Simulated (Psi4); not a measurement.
# GeSiH5Cl (SMILES [SiH3][GeH2][Cl]) at BHLYP/def2-SVP

Aim: the energy change on altering one bond length of GeSiH5Cl at BHLYP/def2-SVP, from 2 runs. 

The results are computed with Psi4 1.11.

1 further run of the same task is left out (set aside as unsound or not needed). Runs told in other sessions of the task aren't counted.

**1. Starting point**

GeSiH5Cl: 8 atoms, total charge 0, spin state singlet. SMILES: `[SiH3][GeH2][Cl]`. Geometry: relaxed at PBE0-D4/def2-TZVP.

Bond lengths: Si1–Ge2 2.380 Å, Ge2–Cl3 2.169 Å, Si1–H4 1.487 Å, Si1–H5 1.484 Å, Si1–H6 1.484 Å, Ge2–H7 1.537 Å, Ge2–H8 1.537 Å. Some angles: Si1–Ge2–Cl3 106.5°, Si1–Ge2–H7 114.0°, Si1–Ge2–H8 114.0°, Cl3–Ge2–H7 106.1°, Cl3–Ge2–H8 106.1°, Ge2–Si1–H4 109.5°, Ge2–Si1–H5 108.9°, Ge2–Si1–H6 108.9°, H7–Ge2–H8 109.6°, H4–Si1–H5 109.7°.

**2. The energy at BHLYP/def2-SVP**

File clgeh5si.xyz:

```xyz
8
ClGeH5Si
Si    -0.863600     0.827300    -0.302500
Ge     0.738300    -0.882000     0.118400
Cl     1.963100    -0.183700     1.766200
H     -1.744900     0.416200    -1.427300
H     -0.149800     2.078700    -0.658900
H     -1.678500     1.035600     0.920200
H      1.703100    -1.135200    -1.051200
H      0.124600    -2.213900     0.579200
```

File job.py:

```python
import psi4

psi4.set_memory('2200 MB')
psi4.set_num_threads(1)
psi4.set_output_file('run.log', False)

with open('clgeh5si.xyz') as f:
    atoms = ''.join(f.readlines()[2:])
molecule = psi4.geometry('0 1\n' + atoms + 'symmetry c1')

options = {'basis': 'def2-SVP', 'puream': True, 'e_convergence': 1e-09, 'd_convergence': 1e-08, 'scf_type': 'pk', 'dft_radial_points': 99, 'dft_spherical_points': 590}
psi4.set_options(options)

energy_value, wavefunction = psi4.energy("bhhlyp", return_wfn=True)
psi4.oeprop(wavefunction, "QUADRUPOLE", "WIBERG_LOWDIN_INDICES", "MAYER_INDICES")
print(f'total energy {energy_value:.8f} hartree = {energy_value * 27.211386:.5f} eV')
```

Run with:

```
python job.py
```

run.log:

```text
[...]
  Running in c1 symmetry.
[...]
  Nuclear repulsion =  338.365643184902012
[...]
  Multiplicity = 1
[...]
  Nalpha       = 34
  Nbeta        = 34
[...]
    Number of basis functions: 93
[...]
   @RKS iter   1: -2827.94920728379520   -2.55750e+00   2.44807e-02 ADIIS/DIIS
[...]
   @RKS iter  11: -2829.21204568197072   -1.09139e-11   3.59293e-09 DIIS
[...]
    Orbital Energies [Eh]
    ---------------------
    Doubly Occupied:
       1A   -401.217311     2A   -102.745135     3A    -67.143700
       4A    -50.695900     5A    -45.065873     6A    -45.064629
       7A    -45.064553     8A     -9.859482     9A     -7.515828
      10A     -7.510451    11A     -7.510443    12A     -6.619026
      13A     -5.625474    14A     -4.721193    15A     -4.716622
      16A     -4.716607    17A     -3.892349    18A     -3.891764
      19A     -3.891666    20A     -1.412479    21A     -1.409262
      22A     -1.408846    23A     -1.405339    24A     -1.404509
      25A     -0.910628    26A     -0.660867    27A     -0.591955
      28A     -0.441697    29A     -0.436763    30A     -0.414602
      31A     -0.414530    32A     -0.395711    33A     -0.357706
      34A     -0.335118
[...]
  @RKS Final Energy: -2829.21204568197072
   => Energetics <=
    Nuclear Repulsion Energy =            338.3656431849020123
    One-Electron Energy =               -4608.9867852436063913
    Two-Electron Energy =                1507.9636384639338758
    DFT Exchange-Correlation Energy =     -66.5545420872001898
    Empirical Dispersion Energy =           0.0000000000000000
    VV10 Nonlocal Energy =                  0.0000000000000000
    Total Energy =                      -2829.2120456819707215
[...]
 Multipole Moments:
 ------------------------------------------------------------------------------------
     Multipole            Electronic (a.u.)      Nuclear  (a.u.)        Total (a.u.)
 ------------------------------------------------------------------------------------
 L = 1.  Multiply by 2.5417464519 to convert [e a0] to [Debye]
 Dipole X            :          5.9839283           -6.5467643           -0.5628360
 Dipole Y            :         -6.8425015            6.7251019           -0.1173996
 Dipole Z            :          1.2713044           -1.8936689           -0.6223645
 Magnitude           :                                                    0.8472925
 L = 2.  Multiply by 1.3450342976 to convert [e a0^2] to [Debye ang]
 Quadrupole XX       :       -303.3615228          267.7516510          -35.6098718
 Quadrupole XY       :        106.0164205         -106.0848956           -0.0684751
[...]
```

On the terminal:

```text
total energy -2829.21204568 hartree = -76986.78105 eV
```

Wall time 21 s (1 thread of AMD EPYC 7R43 (Zen 3), shared host); peak memory 1.2 GiB.

**3. The distorted shape, same level**

File job.dat:

```
memory 2200 mb

molecule geom {
  0 1
  Si    -1.346022     0.953906     0.282326
  Ge     0.255878    -0.755394     0.703226
  Cl     1.480678    -0.057094     2.351026
  H     -2.227322     0.542806    -0.842474
  H     -0.632222     2.205306    -0.074074
  H     -2.160922     1.162206     1.505026
  H      1.703100    -1.135200    -1.051200
  H     -0.357822    -2.087294     1.164026
  symmetry c1
}

set puream true
set e_convergence 1e-09
set d_convergence 1e-08
set scf_type pk
set dft_radial_points 99
set dft_spherical_points 590

energy_value, wavefunction = energy("bhhlyp/def2-SVP", return_wfn=True)
oeprop(wavefunction, "MULLIKEN_CHARGES", "QUADRUPOLE", "LOWDIN_CHARGES")
print_variables()
```

Run with:

```
psi4 -i job.dat -o job.out -n 1
```

job.out, cut to the lines that bear on the results:

```text
[...]
  Running in c1 symmetry.
[...]
  Nuclear repulsion =  333.756396939185777
[...]
  Multiplicity = 1
[...]
  Nalpha       = 34
  Nbeta        = 34
[...]
    Number of basis functions: 93
[...]
   @RKS iter   1: -2827.70869360491179   -2.57608e+00   2.47353e-02 DIIS/ADIIS
[...]
   @RKS iter  11: -2829.13569509484205   -2.04636e-11   8.54119e-09 DIIS
[...]
  @RKS Final Energy: -2829.13569509484205
   => Energetics <=
    Nuclear Repulsion Energy =            333.7563969391857768
    One-Electron Energy =               -4598.8627967704705952
    Two-Electron Energy =                1502.4634109121407164
    DFT Exchange-Correlation Energy =     -66.4927061756973359
    Empirical Dispersion Energy =           0.0000000000000000
    VV10 Nonlocal Energy =                  0.0000000000000000
    Total Energy =                      -2829.1356950948415943
[...]
 Multipole Moments:
 ------------------------------------------------------------------------------------
     Multipole            Electronic (a.u.)      Nuclear  (a.u.)        Total (a.u.)
 ------------------------------------------------------------------------------------
 L = 1.  Multiply by 2.5417464519 to convert [e a0] to [Debye]
 Dipole X            :          5.1574635           -6.0753888           -0.9179253
 Dipole Y            :         -6.5378657            6.6013950            0.0635293
 Dipole Z            :          2.2683360           -2.4651036           -0.1967676
 Magnitude           :                                                    0.9409253
 L = 2.  Multiply by 1.3450342976 to convert [e a0^2] to [Debye ang]
 Quadrupole XX       :       -308.2039170          272.1640820          -36.0398350
 Quadrupole XY       :        108.4095073         -108.1846938            0.2248135
[...]
  Mulliken Charges: (a.u.)
   Center  Symbol    Alpha    Beta     Spin     Total
       1    SI     6.84083  6.84083  0.00000  0.31834
       2    GE    15.81775 15.81775  0.00000  0.36449
       3    CL     8.64334  8.64334  0.00000 -0.28667
       4     H     0.54127  0.54127  0.00000 -0.08254
       5     H     0.53487  0.53487  0.00000 -0.06974
       6     H     0.53686  0.53686  0.00000 -0.07372
       7     H     0.55388  0.55388  0.00000 -0.10776
       8     H     0.53120  0.53120  0.00000 -0.06240
   Total alpha = 34.00000, Total beta = 34.00000, Total charge =  0.00000
[...]
```

Wall time 21 s (1 thread of AMD EPYC 7R43 (Zen 3), shared host); peak memory 1.2 GiB.

**4. Results**

Level: BHLYP/def2-SVP.

```
                                                          quantity           value
                                         first shape: total energy  -2829.21205 Eh
                                        first shape: dipole moment          2.15 D
                                          first shape: HOMO energy        -9.12 eV
                                          first shape: LUMO energy         0.53 eV
                                        first shape: HOMO–LUMO gap         9.65 eV
                                     distorted shape: total energy  -2829.13570 Eh
                                    distorted shape: dipole moment          2.39 D
                                      distorted shape: HOMO energy        -8.54 eV
                                      distorted shape: LUMO energy        -1.25 eV
                                    distorted shape: HOMO–LUMO gap         7.29 eV
energy change with the Ge2–H7 bond stretched from 1.537 to 2.306 Å        2.078 eV
```

With the Ge2–H7 bond stretched from 1.537 to 2.306 Å the energy rises by 2.08 eV (200 kJ/mol). The first shape isn't relaxed at this level, so the change isn't measured from a minimum.
